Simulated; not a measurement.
# Zr3Br2: one candidate structure, part 2 of 2

Aim: relax Zr3Br2 from this start, anti-A-type sesquioxide type (P-3m1, No. 164), and see where it ends.

DFT PBE, scalar-relativistic, plane waves, PAW. Earlier steps stand in the parts before.

## Step 4: Relaxing cell and atoms

Contents of input.yaml:

```yaml
crystal:
  lattice:
    - [4.4411954596, 0.0, 0.0]
    - [-2.2205977298, 3.8461880912, 0.0]
    - [0.0, 0.0, 6.8547919429]
  atoms:
    - { symbol: Zr, position: [0.0, 0.0, 0.0] }
    - { symbol: Zr, position: [0.3333333333, 0.6666666667, 0.6620513165] }
    - { symbol: Zr, position: [0.6666666667, 0.3333333333, 0.3379486835] }
    - { symbol: Br, position: [0.3333333333, 0.6666666667, 0.2572124253] }
    - { symbol: Br, position: [0.6666666667, 0.3333333333, 0.7427875747] }
basis:
  ecutwfc: 420
kpoints:
  mp_grid: { grid: [12, 12, 6] }
hamiltonian:
  xc: pbe
scf:
  occupations: { method: gaussian, width: 0.1 }
output:
  forces: true
  stress: true
  eigenvalues: true
relax:
  adjacent_minimum: "off"
  f_tol: 0.01
  max_steps: 80
  cell: { stress_tol: 0.05 }
```

Command:

```sh
dft run input.yaml --threads 1 --pin off --max-ram 2560MiB --backend cpu --events-out ev --progress --plain --runs-dir out
```

Log:

```text
Warning: RAYON_NUM_THREADS=1 ignored (pool sized by the plan → 1); use --threads N
Engine: dft, x86_64-unknown-linux-gnu
Pseudopotentials: kind: paw
Pseudopotential: Zr, paw, valence charge 12, recommended cutoff 420 eV (normal), Zr.paw
Pseudopotential: Br, paw, valence charge 7, recommended cutoff 420 eV (normal), Br.paw
Functional definition: PBE
  parameter kappa = 0.804
  parameter beta = 0.06672455060314922
  exchange = pbe_x(kappa = kappa, mu = beta*pi^2/3)
  correlation = pbe_c(beta = beta)
Crystal: 5 atoms, lattice volume = 117.091 Å³
Basis set: ecut = 420 eV, 2309 PW (Γ), exchange–correlation on 60×60×96 points (8 copies of the dense FFT grid, shifted against one another)
Bands: 30, of which v1, the nominal top of the filled ones, is band 25 counted from 1 (24 counted from 0)
Symmetry: 12 space group operations
Space group: P-3m1 (ITA 164), of the structure as read, at distance tolerance 4.9e-5 Å
k-points: 100 of 864
Non-local potential: Zr, projectors of the file, l = 0: 3, l = 1: 2, l = 2: 2, l = 3: 2
Non-local potential: Br, projectors of the file, l = 0: 2, l = 1: 2, l = 2: 2
PAW form: soft (Blöchl's): semilocal exchange-correlation on the pseudo side does not see the compensation charge
PAW one-centre angular grid: Zr, 590 points (default); XC on 64 Gauss nodes
PAW one-centre angular grid: Br, 110 points (default); XC on 64 Gauss nodes
Initial density: superposition of atomic densities (neutral atoms: chi_scale 0, normalization atom), corrected by the library's trained network
Initial wavefunctions: pseudopotential atomic-orbital guess
Functional: x = pbe(κ = 0.804, μ = 0.2195149727645171), c = pbe(β = 0.06672455060314922)
SCF iter   1: F=—  HF=-18116.917438 eV  |F-HF|=—  |Δ(HF+E_count)|=         —  Δρ=7.72e-3  dr2=1.22e-1  ethr=1.77e-3  ⟨swp⟩=6.3  Hψ=13564  notcnv=0
preconditioner: auto → Kerker (q_TF=auto, 2.368 Å⁻¹)  [metal: Δε(μ)=0.010 eV  Ē_g=5.154 eV  σ=0.100 eV  W_gap=0.05  n_scr=22 (ndim 8)  ℏωp=16.1 eV  f_vac=0.000  D(μ)=4.21/eV (n_scr^D=34)]
SCF iter   2: F=—  HF=-18116.904420 eV  |F-HF|=—  |Δ(HF+E_count)|=   1.30e-2  Δρ=3.88e-3  dr2=1.33e-2  ethr=2.44e-4  ⟨swp⟩=1.6  Hψ=3965  notcnv=0  defer=1
SCF iter   3: F=—  HF=-18116.904264 eV  |F-HF|=—  |Δ(HF+E_count)|=   1.56e-4  Δρ=2.05e-3  dr2=3.94e-3  ethr=2.66e-5  ⟨swp⟩=1.4  Hψ=3087  notcnv=0  defer=1
SCF iter   4: F=—  HF=-18116.904337 eV  |F-HF|=—  |Δ(HF+E_count)|=   7.29e-5  Δρ=2.70e-4  dr2=1.31e-4  ethr=7.88e-6  ⟨swp⟩=2.8  Hψ=4396  notcnv=0  defer=1
SCF iter   5: F=—  HF=-18116.904339 eV  |F-HF|=—  |Δ(HF+E_count)|=   1.60e-6  Δρ=7.02e-5  dr2=1.77e-5  ethr=2.63e-7  ⟨swp⟩=2.0  Hψ=3611  notcnv=0  defer=1
SCF iter   6: F=—  HF=-18116.904337 eV  |F-HF|=—  |Δ(HF+E_count)|=   1.39e-6  Δρ=1.81e-5  dr2=9.30e-7  ethr=3.54e-8  ⟨swp⟩=2.0  Hψ=3629  notcnv=0  defer=1
SCF iter   7: F=-18116.904337 eV  HF=-18116.904337 eV  |F-HF|=3.57e-8  |Δ(HF+E_count)|=   3.22e-8  Δρ=5.18e-6  dr2=7.70e-8  ethr=2.00e-10  ⟨swp⟩=7.2  Hψ=13979  notcnv=0
SCF 1 converged in 7 iterations: F = -18116.904337 eV  dr2 = 7.70e-8
relax step   1: F+E_penalty+E_count = -18116.90433712 eV  Δ(F+E_penalty+E_count) = +0.000e0 eV  max|allowed force component| = 1.157e-1 eV/Å  Δτ_max = 0.0000 Å  P = -0.055 GPa  Ω = 117.091 Å³  (7 SCF iters, dr2 threshold 1.00e-7 eV, accepted)
Crystal: 5 atoms, lattice volume = 116.616 Å³
Basis set: ecut = 420 eV, 2297 PW (Γ), exchange–correlation on 60×60×96 points (8 copies of the dense FFT grid, shifted against one another)
Initial density: handed on by an earlier stage of this run
Initial wavefunctions: those handed on with the density
iter 1 solved again at ethr=6.12e-4 eV; its pass at ethr=3.10e-3 eV (dr2=3.06e-1 eV) is discarded
SCF iter   1: F=—  HF=-18116.944458 eV  |F-HF|=—  |Δ(HF+E_count)|=         —  Δρ=5.90e-3  dr2=3.04e-1  ethr=6.12e-4  ⟨swp⟩=1.0  Hψ=15161  notcnv=0
preconditioner: auto → Kerker (q_TF=auto, 2.369 Å⁻¹)  [metal: Δε(μ)=0.006 eV  Ē_g=5.142 eV  σ=0.100 eV  W_gap=0.04  n_scr=22 (ndim 8)  ℏωp=16.1 eV  f_vac=0.000  D(μ)=4.41/eV (n_scr^D=34)]
SCF iter   2: F=—  HF=-18116.919171 eV  |F-HF|=—  |Δ(HF+E_count)|=   2.53e-2  Δρ=2.56e-3  dr2=3.77e-2  ethr=6.07e-4  ⟨swp⟩=2.0  Hψ=3628  notcnv=0
SCF iter   3: F=—  HF=-18116.913399 eV  |F-HF|=—  |Δ(HF+E_count)|=   5.77e-3  Δρ=1.29e-3  dr2=1.65e-2  ethr=7.54e-5  ⟨swp⟩=1.2  Hψ=3035  notcnv=0
SCF iter   4: F=—  HF=-18116.910658 eV  |F-HF|=—  |Δ(HF+E_count)|=   2.74e-3  Δρ=3.67e-4  dr2=2.22e-4  ethr=3.30e-5  ⟨swp⟩=2.0  Hψ=3989  notcnv=0
SCF iter   5: F=—  HF=-18116.910613 eV  |F-HF|=—  |Δ(HF+E_count)|=   4.57e-5  Δρ=7.64e-5  dr2=2.42e-5  ethr=4.45e-7  ⟨swp⟩=2.3  Hψ=4171  notcnv=0  defer=1
SCF iter   6: F=—  HF=-18116.910609 eV  |F-HF|=—  |Δ(HF+E_count)|=   3.32e-6  Δρ=2.88e-5  dr2=2.29e-6  ethr=4.84e-8  ⟨swp⟩=2.0  Hψ=4147  notcnv=0  defer=1
SCF iter   7: F=-18116.910609 eV  HF=-18116.910609 eV  |F-HF|=1.83e-8  |Δ(HF+E_count)|=   3.11e-7  Δρ=8.15e-6  dr2=1.32e-7  ethr=1.00e-9  ⟨swp⟩=7.5  Hψ=14239  notcnv=0
SCF 2 converged in 7 iterations: F = -18116.910609 eV  dr2 = 1.32e-7
relax step   2: F+E_penalty+E_count = -18116.91060888 eV  Δ(F+E_penalty+E_count) = -6.272e-3 eV  max|allowed force component| = 5.367e-2 eV/Å  Δτ_max = 0.0287 Å  P = -0.063 GPa  Ω = 116.616 Å³  energy of the carried Pulay correction = +5.602e-5 eV  (7 SCF iters, dr2 threshold 5.00e-7 eV, accepted)
Crystal: 5 atoms, lattice volume = 116.822 Å³
iter 1 solved again at ethr=2.11e-5 eV; its pass at ethr=3.10e-3 eV (dr2=1.06e-2 eV) is discarded
SCF iter   1: F=—  HF=-18116.902933 eV  |F-HF|=—  |Δ(HF+E_count)|=         —  Δρ=2.80e-3  dr2=1.01e-2  ethr=2.11e-5  ⟨swp⟩=2.0  Hψ=14864  notcnv=0
preconditioner: auto → Kerker (q_TF=auto, 2.368 Å⁻¹)  [metal: Δε(μ)=0.005 eV  Ē_g=5.096 eV  σ=0.100 eV  W_gap=0.03  n_scr=22 (ndim 8)  ℏωp=16.1 eV  f_vac=0.000  D(μ)=4.20/eV (n_scr^D=34)]
SCF iter   2: F=—  HF=-18116.901214 eV  |F-HF|=—  |Δ(HF+E_count)|=   1.72e-3  Δρ=1.57e-3  dr2=3.87e-3  ethr=2.01e-5  ⟨swp⟩=1.1  Hψ=3012  notcnv=0
SCF iter   3: F=—  HF=-18116.900291 eV  |F-HF|=—  |Δ(HF+E_count)|=   9.23e-4  Δρ=5.30e-4  dr2=8.47e-4  ethr=7.74e-6  ⟨swp⟩=2.3  Hψ=4000  notcnv=0
SCF iter   4: F=—  HF=-18116.900146 eV  |F-HF|=—  |Δ(HF+E_count)|=   1.45e-4  Δρ=1.82e-4  dr2=8.36e-5  ethr=1.69e-6  ⟨swp⟩=2.0  Hψ=3500  notcnv=0
SCF iter   5: F=—  HF=-18116.900127 eV  |F-HF|=—  |Δ(HF+E_count)|=   1.84e-5  Δρ=3.76e-5  dr2=5.93e-6  ethr=1.67e-7  ⟨swp⟩=2.0  Hψ=3462  notcnv=0
SCF iter   6: F=—  HF=-18116.900127 eV  |F-HF|=—  |Δ(HF+E_count)|=   4.43e-7  Δρ=1.06e-5  dr2=3.97e-7  ethr=1.19e-8  ⟨swp⟩=2.0  Hψ=3841  notcnv=0
SCF iter   7: F=-18116.900127 eV  HF=-18116.900127 eV  |F-HF|=1.47e-9  |Δ(HF+E_count)|=   2.70e-8  Δρ=2.77e-6  dr2=1.33e-8  ethr=3.60e-10  ⟨swp⟩=6.2  Hψ=12330  notcnv=0
SCF 3 converged in 7 iterations: F = -18116.900127 eV  dr2 = 1.33e-8
relax step   3: F+E_penalty+E_count = -18116.90012698 eV  Δ(F+E_penalty+E_count) = +1.048e-2 eV  max|allowed force component| = 2.163e-1 eV/Å  Δτ_max = 0.0424 Å  P = -0.645 GPa  Ω = 116.822 Å³  energy of the carried Pulay correction = +3.166e-5 eV  (7 SCF iters, dr2 threshold 1.80e-7 eV, rejected (line search))
[... 13 lines left out ...]
relax step   4: F+E_penalty+E_count = -18116.91194300 eV  Δ(F+E_penalty+E_count) = -1.334e-3 eV  max|allowed force component| = 1.445e-2 eV/Å  Δτ_max = 0.0156 Å  P = -0.066 GPa  Ω = 116.283 Å³  energy of the carried Pulay correction = +9.539e-5 eV  (9 SCF iters, accepted)
[... 12 lines left out ...]
relax step   5: F+E_penalty+E_count = -18116.91211838 eV  Δ(F+E_penalty+E_count) = -1.754e-4 eV  max|allowed force component| = 1.100e-2 eV/Å  Δτ_max = 0.0111 Å  P = -0.047 GPa  Ω = 115.991 Å³  energy of the carried Pulay correction = +1.300e-4 eV  (7 SCF iters, dr2 threshold 1.01e-7 eV, accepted)
[... 11 lines left out ...]
relax step   6: F+E_penalty+E_count = -18116.91217842 eV  Δ(F+E_penalty+E_count) = -6.004e-5 eV  max|allowed force component| = 2.503e-3 eV/Å  Δτ_max = 0.0038 Å  P = +0.087 GPa  Ω = 115.878 Å³  energy of the carried Pulay correction = +1.435e-4 eV  (7 SCF iters, dr2 threshold 1.86e-8 eV, accepted)
[... 9 lines left out ...]
relax step   7: F+E_penalty+E_count = -18116.91220350 eV  Δ(F+E_penalty+E_count) = -2.508e-5 eV  max|allowed force component| = 3.939e-4 eV/Å  Δτ_max = 0.0005 Å  P = +0.002 GPa  Ω = 116.015 Å³  energy of the carried Pulay correction = +1.272e-4 eV  (5 SCF iters, dr2 threshold 2.67e-8 eV, accepted)
Initial wavefunctions: pseudopotential atomic-orbital guess (no wavefunctions were taken with the density)
iter 1 solved again at ethr=5.35e-7 eV; its pass at ethr=3.10e-3 eV (dr2=2.67e-4 eV) is discarded
SCF iter   1: F=—  HF=-18116.912091 eV  |F-HF|=—  |Δ(HF+E_count)|=         —  Δρ=8.53e-6  dr2=3.20e-8  ethr=5.35e-7  ⟨swp⟩=3.9  Hψ=23067  notcnv=0
eigensolver tolerance schedule: the retry pair's looser diagonalisation over-reported the residual by 8347.41 of it (diagonalisation noise at an unbounded share of the residual, at the tolerance the schedule requests for it); recorded, not acted on — ethr = c·dr2/N_el stays at c = 1.0e-1
preconditioner: auto → Kerker (q_TF=auto, 2.371 Å⁻¹)  [metal: Δε(μ)=0.013 eV  Ē_g=5.121 eV  σ=0.100 eV  W_gap=0.08  n_scr=22 (ndim 8)  ℏωp=16.2 eV  f_vac=0.000  D(μ)=4.33/eV (n_scr^D=34)]
SCF iter   2: F=—  HF=-18116.912078 eV  |F-HF|=—  |Δ(HF+E_count)|=   1.31e-5  Δρ=4.78e-6  dr2=6.53e-9  ethr=6.40e-11  ⟨swp⟩=3.4  Hψ=7388  notcnv=0
SCF iter   3: F=—  HF=-18116.912078 eV  |F-HF|=—  |Δ(HF+E_count)|=   6.50e-9  Δρ=2.21e-6  dr2=2.49e-9  ethr=1.31e-11  ⟨swp⟩=2.0  Hψ=3485  notcnv=0
SCF iter   4: F=—  HF=-18116.912078 eV  |F-HF|=—  |Δ(HF+E_count)|=   1.63e-9  Δρ=4.10e-7  dr2=3.80e-10  ethr=4.98e-12  ⟨swp⟩=2.8  Hψ=5077  notcnv=0
SCF iter   5: F=—  HF=-18116.912078 eV  |F-HF|=—  |Δ(HF+E_count)|=  2.18e-11  Δρ=1.19e-7  dr2=7.47e-11  ethr=1.00e-12  ⟨swp⟩=2.0  Hψ=3268  notcnv=0
SCF iter   6: F=-18116.912078 eV  HF=-18116.912078 eV  |F-HF|=3.64e-12  |Δ(HF+E_count)|=  1.09e-11  Δρ=2.36e-8  dr2=1.09e-12  ethr=1.00e-12  ⟨swp⟩=4.5  Hψ=9761  notcnv=0
SCF 8 converged in 6 iterations: F = -18116.912078 eV  dr2 = 1.09e-12
relax step   8: F+E_penalty+E_count = -18116.91207801 eV  Δ(F+E_penalty+E_count) = +1.255e-4 eV  max|allowed force component| = 2.719e-4 eV/Å  Δτ_max = 0.0000 Å  P = +0.001 GPa  Ω = 116.015 Å³  stress off target by 1.41e-3 GPa  SCF on the basis re-selected at this cell (its energy is not comparable with the rows above)  (6 SCF iters)
basis re-selected at this cell: Δ(F+E_penalty+E_count) = +1.255e-4 eV, ΔP = -0.000 GPa vs the last step (what re-selecting the basis moved, of the pressure what is left beyond the Pulay correction that the steps carried, after the strain that the cell walked since its last selection, with what the two solves' SCF thresholds leave and, on support functions, any second-order correction that the steps lacked; it is no measure of the basis error at this ecutwfc). This SCF's stress stands 1.41e-3 GPa from its target on what of the cell is left free (relax.cell.stress_tol is 5.00e-2 GPa) and its largest allowed force component is 2.72e-4 eV/Å (relax.f_tol is 1.00e-2 eV/Å): within both
SCF converged after 6 iterations
Free energy (F): -18116.912078 eV
Harris-Foulkes:  -18116.912078 eV  (|F-HF|=3.64e-12)
Internal energy: -18116.890443 eV  (E = F + TS)
E sigma→0 (E₀):  -18116.901261 eV
Entropy (-TS):   -0.021635 eV (-4.327 meV/atom)
Fermi energy:    12.543820 eV
--- Per-component energies (eV) ---
  E_band       = -334.876340
  E_kinetic    = 1269.989258
  E_local      = -2508.823984  (includes V_loc(G=0)·N_el)
  E_nonlocal   = 384.654228
  E_hartree    = 782.700498
  E_xc         = -1013.332031
  E_vxc        = -779.989332  (∫ρ·V_xc dr)
  E_paw        = -13357.341586  (= ΣΔE_a)
  E_vpaw       = -266.107586  (= ΣTr[D̂ρ^β])
  E_aug_tail   = 0.000077  (compensation charges beyond the density's cutoff)
  E_ewald      = -3674.736902
  E_smearing   = -0.021635  (= −TS)
  E_closure    = 0.000000  (closes the sum)
  Σ components = -18116.912078   (vs F -18116.912078, Δ=0.00e0)
--- Forces (eV/Å), atoms counted from 1 ---
  atom   1  Zr     0.00000000     0.00000000     0.00000000
  atom   2  Zr    -0.00000000    -0.00000000     0.00027190
  atom   3  Zr     0.00000000     0.00000000    -0.00027190
  atom   4  Br     0.00000000    -0.00000000     0.00019073
  atom   5  Br     0.00000000     0.00000000    -0.00019073
  max |Σ_I F_I| component: 3.24e-17 eV/Å
--- Stress (GPa, compression-positive) ---
        0.001286       0.000000      -0.000000
        0.000000       0.001286      -0.000000
       -0.000000      -0.000000       0.001406
  P = ⅓ Tr σ = 0.0013 GPa (0.013 kbar)
--- Band table (eV; the first three rows and the last of 100) ---
  k-point 0: bands = ["-37.3945", "-36.7505", "-36.7075", "-15.4271", "-15.4271", "-15.4100", "-14.9629", "-14.9629", "-14.8661", "-14.8405", "-14.8405", "-14.6807", "-6.0331", "-5.7401", "4.9963", "5.4163", "5.4163", "5.5630", "5.5630", "6.1573", "10.3763", "10.6745", "10.6745", "11.5906", "13.1479", "13.1479", "13.2207", "13.7068", "13.7068", "14.0029"]
  k-point 1: bands = ["-37.3945", "-36.7507", "-36.7073", "-15.4273", "-15.4273", "-15.4100", "-14.9616", "-14.9616", "-14.8606", "-14.8416", "-14.8416", "-14.6869", "-6.0115", "-5.7573", "4.9642", "5.3525", "5.3525", "5.6292", "5.6292", "6.0740", "10.6535", "10.7807", "10.7807", "11.7089", "12.8217", "12.8217", "13.0979", "13.3290", "13.3290", "14.2500"]
  k-point 2: bands = ["-37.3945", "-36.7510", "-36.7070", "-15.4276", "-15.4276", "-15.4099", "-14.9589", "-14.9589", "-14.8483", "-14.8440", "-14.8440", "-14.7007", "-5.9540", "-5.8061", "4.8999", "5.2772", "5.2772", "5.7093", "5.7093", "5.9268", "11.0792", "11.0792", "11.2551", "12.1004", "12.2386", "12.2386", "12.6499", "13.0144", "13.0144", "14.1385"]
  k-point 99: bands = ["-37.3926", "-36.7269", "-36.7269", "-15.4715", "-15.4715", "-15.4100", "-15.0275", "-15.0275", "-14.9874", "-14.8493", "-14.7101", "-14.7101", "-5.6110", "-5.6110", "5.0570", "5.0570", "5.3280", "5.8646", "5.8646", "5.9288", "10.6388", "11.4640", "11.4946", "11.5358", "11.5358", "13.3426", "13.6165", "13.6165", "13.8513", "13.8513"]
--- Relaxed structure (7 steps of the walk, 6 accepted, 1 SCFs on fresh bases) ---
  F+E_penalty+E_count = -18116.91207801 eV   max|allowed force component| = 2.719e-4 eV/Å   (the final SCF, on the basis selected at the relaxed cell)
  cell:  # Å, volume = 116.0154 Å³
    - [4.420894677611669, 0.0, 2.33115355356423e-34]
    - [-2.2104473388058343, 3.828607098267121, 2.8720996182358673e-34]
    - [3.5980340748263998e-34, 7.1960681496527996e-34, 6.854327342376404]
  atoms:
    - { symbol: Zr, position: [-1.0592518005488138e-34, -3.838986174591751e-35, -5.061345378319133e-20] }
    - { symbol: Zr, position: [0.3333333333333333, 0.6666666666666666, 0.6590909231649349] }
    - { symbol: Zr, position: [0.6666666666666666, 0.3333333333333333, 0.3409090768350652] }
    - { symbol: Br, position: [0.3333333333333333, 0.6666666666666666, 0.24975908309141948] }
    - { symbol: Br, position: [0.6666666666666666, 0.3333333333333333, 0.7502409169085807] }
```

Run time: 2.7 min. Hardware: 1 thread of Intel Xeon Platinum 8488C (Sapphire Rapids), shared host; peak memory 0.59 GiB.

The steps of the relaxation:

| step | E - E(step 1) (eV/cell) | largest force component (eV/Å) | pressure (GPa) | volume (Å³) |
| --- | --- | --- | --- | --- |
| 1 | 0.0000 | 0.1157 | -0.05 | 117.09 |
| 2 | -0.0063 | 0.0537 | -0.06 | 116.62 |
| 3 | 0.0042 | 0.2163 | -0.64 | 116.82 |
| 4 | -0.0076 | 0.0145 | -0.07 | 116.28 |
| 5 | -0.0078 | 0.0110 | -0.05 | 115.99 |
| 6 | -0.0078 | 0.0025 | 0.09 | 115.88 |
| 7 | -0.0079 | 0.0004 | 0.00 | 116.02 |
| 8 | -0.0077 | 0.0003 | 0.00 | 116.02 |

Step 1 is the start. Step 8 repeats the geometry before it on a plane-wave basis chosen anew for that cell, so its energy need not be comparable with the rows above. Step 3 was tried and not accepted.

|  | before | after | change |
| --- | --- | --- | --- |
| a (Å) | 4.441 | 4.421 | -0.5 % |
| b (Å) | 4.441 | 4.421 | -0.5 % |
| c (Å) | 6.855 | 6.854 | 0.0 % |
| volume (Å³/atom) | 23.42 | 23.20 | -0.9 % |
| shortest distance (Å) | 2.623 | 2.628 | +0.2 % |
| space group (0.01 Å) | P-3m1 | P-3m1 | same |

Forces and stress were held to the start's 12 operations: a distortion of lower symmetry was not tested.

## Step 5: Results

What follows sums up all 2 parts. Changes of volume or cell count from the first structure of part 1.

Formation energies count from the elements, computed with the same settings in runs not shown here.

| quantity | value |
| --- | --- |
| cell | a = 4.421 Å, b = 4.421 Å, c = 6.854 Å, α = 90.00°, β = 90.00°, γ = 120.00° |
| space group | P-3m1 (No. 164) |
| volume | 23.20 Å³/atom |
| gap on the mesh | none (metal) |
| formation energy from the elements | +0.193 eV/atom |

The space group stayed P-3m1, and from the first guess the volume went from 21.13 to 23.20 Å³/atom. The formation energy of +0.19 eV/atom is positive, so the elements lie lower than this structure; another structure of the compound can lie lower.
